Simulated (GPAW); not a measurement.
The system is MoI.

```
CELL_PARAMETERS angstrom
3.62326 0.00000 0.00000
0.00000 3.62326 0.00000
0.00000 0.00000 5.04208
ATOMIC_POSITIONS crystal
Mo 0.50000 0.50000 0.50000
I 0.00000 0.00000 0.50000
```

The cell was built by a generator and needn't be a form met in nature.

| Quantity | Value |
| --- | --- |
| Program | GPAW 26.7.0 |
| Task | relaxation of cell and atoms |
| Functional | LDA |
| Potentials or basis | the program's PAW data sets (release 1.2.1) made for this functional |
| Cutoff | 600 eV |
| Basis | pw |
| k mesh | 5 × 5 × 4 |
| Occupations | fermi-dirac, width 0.05 eV |
| Spin | no spin polarisation |

At the start: pressure 6.6 GPa; volume 33.10 Å³/atom.

How do energy, volume and symmetry change on relaxing?

Over 16 steps the energy falls by 668.1 meV/atom and the volume is 22.70 Å³/atom (-31.4 %); space group P4/mmm (No. 123, to 0.05 Å).

Step by step:
```csv
step,energy change (eV),largest force (eV/Å),pressure (GPa),volume (Å³)
1,0.0000,0.0000,6.55,66.19
2,-0.1272,0.0000,2.57,68.14
3,-0.1912,0.0000,-0.98,69.97
4,-0.2071,0.0000,-2.03,70.10
5,-0.2524,0.0000,-4.14,69.18
6,-0.3711,0.0000,-7.86,65.51
7,-0.5111,0.0000,-10.73,61.72
8,-0.7273,0.0000,-12.61,57.78
9,-0.7803,0.0000,-11.89,53.91
10,-0.8783,0.0000,-11.97,54.34
11,-1.0799,0.0000,-8.77,52.73
12,-1.2276,0.0000,-5.31,49.54
13,-1.3038,0.0000,3.62,43.59
14,-1.3337,0.0000,-0.60,45.85
15,-1.3362,0.0000,-0.11,45.47
16,-1.3362,0.0000,0.01,45.41
```

Final structure:
```cif
data_structure
_symmetry_space_group_name_H-M 'P 1'
_symmetry_Int_Tables_number 1
_cell_length_a 3.7986
_cell_length_b 3.7986
_cell_length_c 3.1469
_cell_angle_alpha 90.000
_cell_angle_beta 90.000
_cell_angle_gamma 90.000
_cell_volume 45.41
loop_
_atom_site_label
_atom_site_type_symbol
_atom_site_fract_x
_atom_site_fract_y
_atom_site_fract_z
_atom_site_occupancy
Mo1 Mo 0.50000 0.50000 0.50000 1
I1 I 0.00000 0.00000 0.50000 1
```

Caveat: the real-space grid changes only in steps as the cell moves; the volume moved by over 15 % at a fixed basis, so the end points are rough; an odd number of electrons without spin polarisation forces a metal; a magnetic or distorted state may lie lower.

Timing: the LDA cell relaxation behind this (2 atoms in its input) needed 4.9 min of wall time on one thread of Intel Xeon Platinum 8375C (Ice Lake). The host was shared, so the time is rough.
